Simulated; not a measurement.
# C4H11FSi: molecular dynamics, part 2 of 3

Aim: follow the molecule's vibrations and see whether its bonds hold. The start is relaxed first. Runs: 100 steps of 0.5 fs under a Nosé-Hoover thermostat at 500 K; 100 steps of 0.25 fs at constant energy, with velocities drawn for 300 K; 100 steps of 0.5 fs at constant energy, with velocities drawn for 300 K. SMILES of the start: FCCCC[SiH3].

RKS PBE0-D4/STO-3G.

## 6. Positions and forces

Positions (Å) and forces (eV/Å):

```xyz
17
time_fs=8.5 T=165 dE=0.6545
F     1.020   -2.749    0.085   -0.395    0.084    0.491
C     1.855   -1.633   -0.065    1.752   -0.995   -1.471
C     1.111   -0.307    0.155   -1.680    0.382    0.352
C    -0.135   -0.193   -0.841    2.054    1.422    1.781
C    -0.926    1.126   -0.607   -1.250   -1.773   -2.210
Si   -1.819    1.209    1.018    1.111    0.649    0.979
H     2.781   -1.778    0.593   -0.919    0.558   -0.456
H     2.202   -1.674   -1.137    0.269    0.267    0.446
H     1.680    0.632    0.027    0.550   -0.636   -0.018
H     0.812   -0.361    1.218   -0.507    0.501   -0.233
H     0.303   -0.278   -1.831   -0.113    0.309   -0.704
H    -0.766   -1.016   -0.698   -1.399   -2.116    0.330
H    -1.738    1.164   -1.391    0.814   -0.105    0.577
H    -0.231    1.879   -0.914    0.407    1.536    0.564
H    -0.914    1.454    2.087    0.665   -0.114    0.356
H    -2.590    2.403    1.100   -0.901    0.105   -0.343
H    -2.463   -0.015    1.403   -0.457   -0.073   -0.441
17
time_fs=16.5 T=206 dE=0.5833
F     0.993   -2.729    0.080    0.887    0.141   -0.342
C     1.879   -1.649   -0.101   -0.264    1.025    1.693
C     1.075   -0.289    0.175    1.355   -0.755   -0.570
C    -0.118   -0.225   -0.789    1.606    3.785   -1.394
C    -0.912    1.101   -0.659   -3.345   -0.816    1.015
Si   -1.800    1.211    1.028   -0.331    0.058   -0.272
H     2.752   -1.652    0.649   -0.929   -0.464   -0.825
H     2.331   -1.578   -1.132   -0.449   -0.342    0.416
H     1.867    0.486    0.024   -1.058    0.055   -0.010
H     0.658   -0.196    1.199    0.666   -0.413   -0.174
H     0.177   -0.224   -1.842    0.746   -0.506   -0.166
H    -0.730   -1.062   -0.662   -1.661   -1.976    0.628
H    -1.732    1.121   -1.451    1.346    0.152    0.893
H    -0.370    2.034   -0.674    1.077    0.200   -0.836
H    -0.786    1.401    2.068   -0.568    0.029   -0.238
H    -2.769    2.321    1.001    0.628   -0.461    0.151
H    -2.559   -0.009    1.284    0.294    0.289    0.031
17
time_fs=25.0 T=331 dE=0.3441
F     0.987   -2.706    0.066   -0.271   -0.557   -0.164
C     1.853   -1.624   -0.085    0.443   -0.503    0.849
C     1.083   -0.314    0.165    1.287    2.046    0.420
C    -0.098   -0.198   -0.783   -0.512   -1.095   -0.654
C    -0.965    1.073   -0.640    1.351    1.076   -1.714
Si   -1.784    1.210    1.029   -0.968   -0.403   -0.680
H     2.682   -1.735    0.664   -0.073    0.246   -0.254
H     2.316   -1.621   -1.094   -0.025    0.068   -0.197
H     1.776    0.548   -0.025   -0.341   -0.646    0.258
H     0.764   -0.230    1.220    0.072   -0.253   -0.221
H     0.315   -0.380   -1.810   -0.672    0.531    0.555
H    -0.728   -1.059   -0.535   -0.270   -0.375   -0.371
H    -1.599    1.156   -1.571    0.029   -0.236    1.428
H    -0.262    1.928   -0.750   -0.315   -0.186    0.115
H    -0.797    1.384    2.071   -0.223    0.121   -0.008
H    -2.811    2.214    0.968    0.269    0.544    0.256
H    -2.568    0.019    1.197    0.219   -0.378    0.383
17
time_fs=33.5 T=308 dE=0.4034
F     0.974   -2.700    0.048   -0.602   -0.454    0.498
C     1.842   -1.619   -0.048    0.264   -0.203   -1.367
C     1.128   -0.282    0.170   -1.095    0.202    0.048
C    -0.120   -0.219   -0.781   -0.228   -1.937   -0.694
C    -0.943    1.078   -0.644    0.585    0.300   -0.449
Si   -1.791    1.201    1.015    0.409    0.067    0.335
H     2.675   -1.729    0.642    0.800   -0.056    0.757
H     2.247   -1.639   -1.065    0.642    0.142   -0.738
H     1.751    0.619   -0.002    0.148   -0.578    0.102
H     0.870   -0.346    1.233   -0.625    0.787    0.176
H     0.284   -0.336   -1.843   -0.613    0.266    1.290
H    -0.782   -1.140   -0.593    1.081    1.320   -0.215
H    -1.753    1.114   -1.401    0.646   -0.018    0.010
H    -0.195    1.879   -0.857   -1.035    0.008    0.272
H    -0.901    1.440    2.097    0.635   -0.010    0.314
H    -2.659    2.331    1.071   -0.642    0.121   -0.222
H    -2.418   -0.061    1.304   -0.372    0.042   -0.115
17
time_fs=41.5 T=160 dE=0.7067
F     0.949   -2.706    0.042    1.165    0.708   -0.122
C     1.885   -1.631   -0.063   -2.397    0.475    0.360
C     1.116   -0.248    0.188   -0.353   -2.203   -1.204
C    -0.128   -0.255   -0.771    0.241    0.415   -1.042
C    -0.908    1.078   -0.653   -1.071    0.283    2.306
Si   -1.792    1.198    1.014    0.526    0.675    1.030
H     2.689   -1.706    0.661    0.821   -0.443    0.857
H     2.349   -1.587   -1.069   -0.124   -0.106   -0.181
H     1.867    0.521    0.026   -0.135    0.776   -0.501
H     0.716   -0.115    1.197    0.324   -0.450    0.486
H     0.176   -0.226   -1.841    0.473   -0.807    0.424
H    -0.783   -1.220   -0.627    1.375    2.300    0.045
H    -1.726    1.047   -1.326   -1.097   -0.073   -1.553
H    -0.397    2.047   -0.848    0.496   -1.103   -0.015
H    -0.841    1.458    2.096   -0.236   -0.138   -0.409
H    -2.692    2.359    1.064    0.113   -0.756   -0.211
H    -2.424   -0.071    1.354   -0.121    0.448   -0.272
17
time_fs=50.0 T=262 dE=0.5290
F     0.954   -2.693    0.033    0.061   -0.174   -0.180
C     1.869   -1.632   -0.040   -0.216   -0.128   -0.263
C     1.098   -0.283    0.166    0.864    0.359   -0.152
C    -0.076   -0.201   -0.797   -2.453   -2.555    2.400
C    -0.971    1.060   -0.625    3.467    0.233   -0.499
Si   -1.781    1.204    1.028   -0.610    0.018   -0.044
H     2.670   -1.823    0.713    0.011    0.486    0.031
H     2.367   -1.594   -1.057   -0.327   -0.109    0.558
H     1.733    0.544   -0.122    0.974    0.491    0.233
H     0.780   -0.110    1.197    0.015   -0.306    0.243
H     0.312   -0.446   -1.778   -0.193    0.548   -0.990
H    -0.743   -1.073   -0.485    0.820    0.783   -0.896
H    -1.623    1.004   -1.445   -1.951    0.184   -1.371
H    -0.286    1.905   -0.862   -0.679    0.010    0.458
H    -0.768    1.442    2.034   -0.341    0.118    0.061
H    -2.822    2.195    0.946    0.296    0.512    0.207
H    -2.550    0.024    1.292    0.262   -0.469    0.205
```

Reading of run 1. Against a set 500 K the second half averages 264 K with a spread of 52 K; 29 meV/atom has gone into potential energy, and a thermostat that acts over some 100 fs has not made it up in 50 fs. The conserved energy strays from its start by at most 0.46 meV/atom, 1.5 % of the mean kinetic energy, which is good for a step of 0.5 fs. The bonds all hold.

## 7. Run 2

100 steps of 0.25 fs at constant energy, with velocities drawn for 300 K, from the relaxed start.

Contents of input.yaml:

```yaml
crystal:
  periodic: [false, false, false]
  atoms:
    - { symbol: F, position_ang: [1.03917, -2.768171, 0.103167] }
    - { symbol: C, position_ang: [1.85904, -1.649374, -0.093078] }
    - { symbol: C, position_ang: [1.078311, -0.319234, 0.141461] }
    - { symbol: C, position_ang: [-0.113058, -0.177647, -0.834946] }
    - { symbol: C, position_ang: [-0.937531, 1.116764, -0.622664] }
    - { symbol: Si, position_ang: [-1.817183, 1.225716, 1.032924] }
    - { symbol: H, position_ang: [2.730296, -1.68524, 0.602076] }
    - { symbol: H, position_ang: [2.265063, -1.650999, -1.131739] }
    - { symbol: H, position_ang: [1.776314, 0.521651, 0.011331] }
    - { symbol: H, position_ang: [0.720036, -0.295667, 1.181335] }
    - { symbol: H, position_ang: [0.276987, -0.196365, -1.865243] }
    - { symbol: H, position_ang: [-0.762358, -1.060523, -0.724056] }
    - { symbol: H, position_ang: [-1.685922, 1.181355, -1.423518] }
    - { symbol: H, position_ang: [-0.275843, 1.984274, -0.746138] }
    - { symbol: H, position_ang: [-0.877643, 1.416044, 2.111956] }
    - { symbol: H, position_ang: [-2.731191, 2.343271, 1.022005] }
    - { symbol: H, position_ang: [-2.563388, 0.013943, 1.275328] }
basis:
  gaussian: { orbitals: STO-3G }
hamiltonian:
  xc: pbe0
  dispersion: d4
md:
  timestep: 0.25
  n_steps: 100
  ensemble: nve
  temperature: 300.0
  initial_velocities: maxwell_boltzmann
  seed: 899632
```

On the command line:

```sh
$ dft run input.yaml --threads 1 --pin off --max-ram 2048MiB --backend cpu --events-out ev --progress --plain --runs-dir out
```

Output, cut to the lines that bear on the results:

```text
Warning: RAYON_NUM_THREADS=1 ignored (pool sized by the plan → 1); use --threads N
[...]
Functional definition: PBE0
[...]
668 factors; integrals over basis functions are off by at most 1.6e-5 eV
[...]
mean field -14730.24930209 eV, -541.3266773301 hartree, gradient 1.9e-5 eV, S^2 0.000000; 0 other end points of the search recorded, 0 dependent functions left out
[...]
reference -14730.24932213 eV, -541.3266780669 hartree; 29, 29 occupied and 16, 16 virtual orbitals, 668 factors
[...]
md step    36: t =     9.00 fs  T =   105.7 K  F+E_penalty+E_count = -14730.16452730 eV  E_kin = 0.204934 eV  conserved = -14729.95959292 eV  (20 SCF iters)
[...]
md step    47: t =    11.75 fs  T =   189.3 K  F+E_penalty+E_count = -14730.32669423 eV  E_kin = 0.366945 eV  conserved = -14729.95974910 eV  (18 SCF iters)
md step    48: t =    12.00 fs  T =   193.0 K  F+E_penalty+E_count = -14730.33403197 eV  E_kin = 0.374267 eV  conserved = -14729.95976494 eV  (18 SCF iters)
```

## 8. More of the same log: dynamics from the start

The log, continued, cut to the lines that bear on the results:

```text
md step    49: t =    12.25 fs  T =   196.2 K  F+E_penalty+E_count = -14730.34030214 eV  E_kin = 0.380508 eV  conserved = -14729.95979402 eV  (18 SCF iters)
[...]
md step    62: t =    15.50 fs  T =   141.0 K  F+E_penalty+E_count = -14730.23294377 eV  E_kin = 0.273465 eV  conserved = -14729.95947911 eV  (19 SCF iters)
[...]
Atom 13 at    -0.309864     1.978176    -0.759454 Å, force     0.441781     0.231746    -0.258123 eV/Å
Atom 14 at    -0.790852     1.380660     2.063393 Å, force    -0.394754    -0.213307     0.054605 eV/Å
Atom 15 at    -2.626432     2.412848     0.989222 Å, force    -0.159289     0.421030     0.214100 eV/Å
Atom 16 at    -2.691836     0.117636     1.111102 Å, force     0.200915    -0.103167     0.511028 eV/Å
Dipole moment:     0.102424     0.190725     0.024401 e Å
```

It took 6.4 min on 1 thread of Arm Neoverse V1, shared host; peak memory 0.12 GiB.

## 9. The trajectory

One step in 8; energies are changes from step 0:

```tsv
time (fs)	T (K)	potential energy change (meV/atom)	total energy change (meV/atom)
0.0	300	0.0	0.00
2.0	184	13.3	0.05
4.0	143	18.0	0.04
6.0	123	20.2	0.03
8.0	77	25.5	0.06
10.0	146	17.6	0.03
12.0	193	12.2	0.03
14.0	184	13.2	0.03
16.0	137	18.6	0.05
18.0	174	14.3	0.03
20.0	151	17.0	0.03
22.0	111	21.7	0.06
24.0	187	12.9	0.02
25.0	188	12.8	0.02
```

time (fs), T (K) and a bar:
```
      0.0        300 ##############################
      1.0        262 #########################
      2.2        167 ############
      3.2        135 ########
      4.2        146 #########
      5.5        140 #########
      6.5        103 ####
      7.5         76 
      8.8         96 ###
      9.8        137 ########
     10.8        169 ############
     12.0        193 ################
     13.0        200 #################
     14.2        177 #############
     15.2        146 #########
     16.2        138 ########
     17.5        163 ############
     18.5        180 ##############
     19.5        168 ############
     20.8        123 ######
     21.8        107 ####
     22.8        136 ########
     24.0        187 ###############
     25.0        188 ###############
```

## 10. Snapshots as a file

Extended XYZ, with forces in eV/Å:

```xyz
17
time_fs=4.2 T=146 dE=0.2984
F     1.046   -2.780    0.089    0.079    0.141    0.303
C     1.851   -1.649   -0.086    0.405    0.509    0.537
C     1.075   -0.300    0.134   -0.284   -0.238    0.921
C    -0.130   -0.176   -0.823    1.415   -0.468   -0.295
C    -0.918    1.099   -0.634   -0.670    1.042    0.561
Si   -1.821    1.235    1.029    2.069   -1.377    0.705
H     2.745   -1.620    0.603   -0.539   -0.416   -0.124
H     2.271   -1.677   -1.110    0.042    0.230   -0.377
H     1.796    0.533    0.137   -0.076    0.036   -0.883
H     0.662   -0.230    1.149    0.110   -0.638    0.298
H     0.300   -0.217   -1.835   -0.441   -0.099   -0.245
H    -0.764   -1.055   -0.661   -0.069   -0.236   -0.166
H    -1.696    1.151   -1.395   -0.157    0.051   -0.406
H    -0.237    1.942   -0.817   -0.242    0.114    0.198
H    -0.924    1.338    2.177   -0.011    0.227   -0.533
H    -2.677    2.318    1.106   -1.183    1.373   -0.172
H    -2.510    0.018    1.331   -0.446   -0.255   -0.321
17
time_fs=8.2 T=82 dE=0.4246
F     1.053   -2.790    0.078    0.072    0.382    0.332
C     1.846   -1.642   -0.076   -0.284    0.383   -1.474
C     1.069   -0.286    0.139   -0.135   -0.658    1.190
C    -0.131   -0.181   -0.816    0.703   -1.284   -0.327
C    -0.909    1.094   -0.638   -2.136    1.000   -0.401
Si   -1.816    1.238    1.029   -1.115    0.856    0.501
H     2.703   -1.617    0.601    0.617   -0.387    0.696
H     2.278   -1.668   -1.130   -0.328    0.289    0.751
H     1.800    0.548    0.132   -0.374   -0.188   -0.645
H     0.628   -0.255    1.157    0.466   -0.333   -0.102
H     0.262   -0.250   -1.841   -0.243   -0.052   -0.173
H    -0.771   -1.076   -0.628    0.351    0.446   -0.242
H    -1.720    1.130   -1.421    0.857    0.035    0.619
H    -0.232    1.924   -0.855   -0.087    0.402    0.224
H    -0.960    1.298    2.172    0.598    0.373    0.086
H    -2.759    2.445    1.153    1.202   -1.645   -0.474
H    -2.518   -0.004    1.333   -0.164    0.382   -0.563
17
time_fs=12.5 T=199 dE=0.1969
F     1.061   -2.797    0.070   -0.040    0.635    0.056
C     1.840   -1.631   -0.077    0.492   -0.181    1.572
C     1.061   -0.282    0.157    0.149   -1.633   -0.443
C    -0.120   -0.200   -0.813   -0.055    0.522   -0.404
C    -0.922    1.103   -0.643    0.525    0.420    1.160
Si   -1.814    1.245    1.032    0.513   -0.569    0.111
H     2.706   -1.672    0.667   -0.663    0.058   -0.724
H     2.256   -1.614   -1.083    0.527    0.064   -0.918
H     1.759    0.549    0.028    0.094    0.230    0.177
H     0.657   -0.329    1.169    0.100    0.451    0.454
H     0.187   -0.291   -1.869    0.339    0.086    0.211
H    -0.749   -1.061   -0.622   -0.559   -0.562    0.155
H    -1.668    1.115   -1.404   -1.074    0.125   -1.041
H    -0.250    1.954   -0.856   -0.237   -0.121    0.284
H    -0.916    1.313    2.165    0.130    0.159   -0.230
H    -2.697    2.372    1.132   -0.128    0.173   -0.230
H    -2.559    0.023    1.251   -0.114    0.144   -0.190
17
time_fs=16.8 T=146 dE=0.3002
F     1.068   -2.799    0.061   -0.169    0.654   -0.239
C     1.840   -1.621   -0.066    0.126   -0.557   -1.376
C     1.055   -0.298    0.172    0.495   -0.453   -0.294
C    -0.114   -0.216   -0.814   -2.123    0.029    0.633
C    -0.937    1.117   -0.639   -1.028   -0.792   -0.950
Si   -1.810    1.248    1.036    1.306   -1.129   -0.521
H     2.651   -1.721    0.658    0.898    0.320    0.448
H     2.287   -1.552   -1.113   -0.256   -0.284    0.895
H     1.720    0.565   -0.048   -0.038   -0.414    0.710
H     0.712   -0.334    1.227    0.016    0.637   -0.478
H     0.166   -0.321   -1.872    0.613    0.090    0.097
H    -0.783   -1.092   -0.605    0.313    0.651   -0.176
H    -1.709    1.121   -1.474    0.836    0.133    1.157
H    -0.294    1.982   -0.815    0.282    0.138   -0.048
H    -0.848    1.355    2.124   -0.305   -0.104   -0.216
H    -2.665    2.340    1.071   -0.887    1.361    0.024
H    -2.620    0.071    1.139   -0.080   -0.280    0.334
17
time_fs=20.8 T=123 dE=0.3450
F     1.074   -2.795    0.052   -0.138    0.442   -0.268
C     1.843   -1.620   -0.065    0.786   -0.857    1.073
C     1.054   -0.321    0.181   -0.301    0.210   -0.427
C    -0.130   -0.228   -0.808   -0.571    1.453    0.398
C    -0.958    1.121   -0.643    1.696   -0.467    0.843
Si   -1.800    1.245    1.036   -2.148    1.419   -1.404
H     2.686   -1.717    0.677   -0.226    0.368   -0.338
H     2.300   -1.532   -1.061    0.205   -0.246   -0.612
H     1.691    0.539   -0.026    0.609    0.201    0.074
H     0.759   -0.249    1.234   -0.386   -0.065    0.037
H     0.231   -0.333   -1.851    0.026    0.105    0.339
H    -0.797   -1.062   -0.608   -0.453   -0.531   -0.065
H    -1.680    1.147   -1.430   -0.959    0.084   -0.826
H    -0.308    2.010   -0.778   -0.038   -0.552   -0.097
H    -0.819    1.381    2.062    0.087   -0.169    0.524
H    -2.733    2.468    1.018    1.398   -1.555    0.173
H    -2.683    0.087    1.080    0.413    0.160    0.576
17
time_fs=25.0 T=188 dE=0.2183
F     1.079   -2.787    0.039   -0.014   -0.029    0.021
C     1.857   -1.629   -0.055    0.619   -0.229   -0.092
C     1.051   -0.339    0.186   -0.245    1.643    0.105
C    -0.158   -0.224   -0.796   -0.010    0.266    0.604
C    -0.964    1.118   -0.640   -0.308   -0.808   -0.583
Si   -1.799    1.249    1.029   -0.044   -0.088   -0.587
H     2.709   -1.662    0.665   -0.089   -0.102    0.107
H     2.332   -1.550   -1.069   -0.263   -0.126    0.144
H     1.736    0.519    0.014   -0.144   -0.358   -0.329
H     0.754   -0.173    1.235   -0.219   -0.755   -0.053
H     0.305   -0.330   -1.788   -0.487    0.098   -0.302
H    -0.854   -1.078   -0.628    0.434    0.297   -0.200
H    -1.739    1.186   -1.448    0.679   -0.144    0.644
H    -0.310    1.978   -0.759    0.442    0.232   -0.258
H    -0.791    1.381    2.063   -0.395   -0.213    0.055
H    -2.626    2.413    0.989   -0.159    0.421    0.214
H    -2.692    0.118    1.111    0.201   -0.103    0.511
```

On run 2: The temperature starts at 300 K and averages 160 K in the second half, where it ranges from 107 to 200 K; a mean near half the start is what vibrations about a minimum give, since they share energy equally between motion and strain. The total energy strays from its start by at most 0.06 meV/atom, 0.4 % of the mean kinetic energy, which is good for a step of 0.25 fs. The bonds all hold.

## 11. Run 3

100 steps of 0.5 fs at constant energy, with velocities drawn for 300 K, from the relaxed start.

Changes to input.yaml since step 7:

```diff
@@ -26,3 +26,3 @@
 md:
-  timestep: 0.25
+  timestep: 0.5
   n_steps: 100
@@ -31,2 +31,2 @@
   initial_velocities: maxwell_boltzmann
-  seed: 899632
+  seed: 422911
```

On the command line:

```sh
$ dft run input.yaml --threads 1 --pin off --max-ram 2048MiB --backend cpu --events-out ev --progress --plain --runs-dir out
```

Output, cut to the lines that bear on the results:

```text
Warning: RAYON_NUM_THREADS=1 ignored (pool sized by the plan → 1); use --threads N
[...]
Functional definition: PBE0
[...]
668 factors; integrals over basis functions are off by at most 1.6e-5 eV
[...]
mean field -14730.24930209 eV, -541.3266773301 hartree, gradient 1.9e-5 eV, S^2 0.000000; 0 other end points of the search recorded, 0 dependent functions left out
[...]
reference -14730.24932213 eV, -541.3266780669 hartree; 29, 29 occupied and 16, 16 virtual orbitals, 668 factors
[...]
md step    36: t =    18.00 fs  T =   150.4 K  F+E_penalty+E_count = -14730.24749795 eV  E_kin = 0.291699 eV  conserved = -14729.95579923 eV  (19 SCF iters)
[...]
md step    47: t =    23.50 fs  T =   189.7 K  F+E_penalty+E_count = -14730.32553512 eV  E_kin = 0.367743 eV  conserved = -14729.95779223 eV  (25 SCF iters)
md step    48: t =    24.00 fs  T =   209.8 K  F+E_penalty+E_count = -14730.36562327 eV  E_kin = 0.406822 eV  conserved = -14729.95880088 eV  (24 SCF iters)
```

## 12. The log goes on: dynamics from the start

The log, continued, cut to the lines that bear on the results:

```text
md step    49: t =    24.50 fs  T =   209.1 K  F+E_penalty+E_count = -14730.36423808 eV  E_kin = 0.405432 eV  conserved = -14729.95880649 eV  (25 SCF iters)
[...]
md step    62: t =    31.00 fs  T =   138.3 K  F+E_penalty+E_count = -14730.22268517 eV  E_kin = 0.268170 eV  conserved = -14729.95451482 eV  (25 SCF iters)
[...]
Atom 13 at    -0.135186     1.986969    -0.616531 Å, force     1.166923     1.642107     0.269418 eV/Å
Atom 14 at    -0.991951     1.272045     2.203630 Å, force    -0.186483    -0.029649    -0.410632 eV/Å
Atom 15 at    -2.848218     2.190764     1.122251 Å, force     0.056392    -0.010568    -0.159647 eV/Å
Atom 16 at    -2.510056    -0.112227     1.129091 Å, force    -0.337425    -0.600218    -0.069386 eV/Å
Dipole moment:     0.103084     0.176963    -0.095764 e Å
```

Run time: 6.6 min. Hardware: 1 thread of Arm Neoverse V1, shared host; peak memory 0.12 GiB.

## 13. The trajectory

The trajectory, every 6 steps (energies from step 0):

```tsv
time (fs)	T (K)	potential energy change (meV/atom)	total energy change (meV/atom)
0.0	300	0.0	0.00
3.0	119	21.0	0.40
6.0	143	18.1	0.22
9.0	193	12.3	0.12
12.0	112	21.8	0.41
15.0	177	14.1	0.13
18.0	150	17.3	0.27
21.0	135	19.2	0.34
24.0	210	10.4	0.09
27.0	109	22.2	0.41
30.0	198	11.8	0.18
33.0	160	16.2	0.21
36.0	105	22.6	0.38
39.0	189	12.8	0.15
42.0	148	17.6	0.27
45.0	126	20.2	0.31
48.0	210	10.4	0.11
50.0	147	17.7	0.30
```

time (fs), T (K) and a bar:
```
      0.0        300 ##############################
      2.0        140 #####
      4.5        196 ##############
      6.5        104 
      8.5        149 #######
     11.0        167 ##########
     13.0        134 ####
     15.0        177 ###########
     17.5        112 #
     19.5        227 ###################
     21.5        109 #
     24.0        210 ################
     26.0        120 ##
     28.5        210 ################
     30.5        167 ##########
     32.5        139 #####
     35.0        144 ######
     37.0        129 ####
     39.0        189 #############
     41.5        130 ####
     43.5        188 #############
     45.5        109 #
     48.0        210 ################
     50.0        147 #######
```

(Part 2 of 3 ends here.)
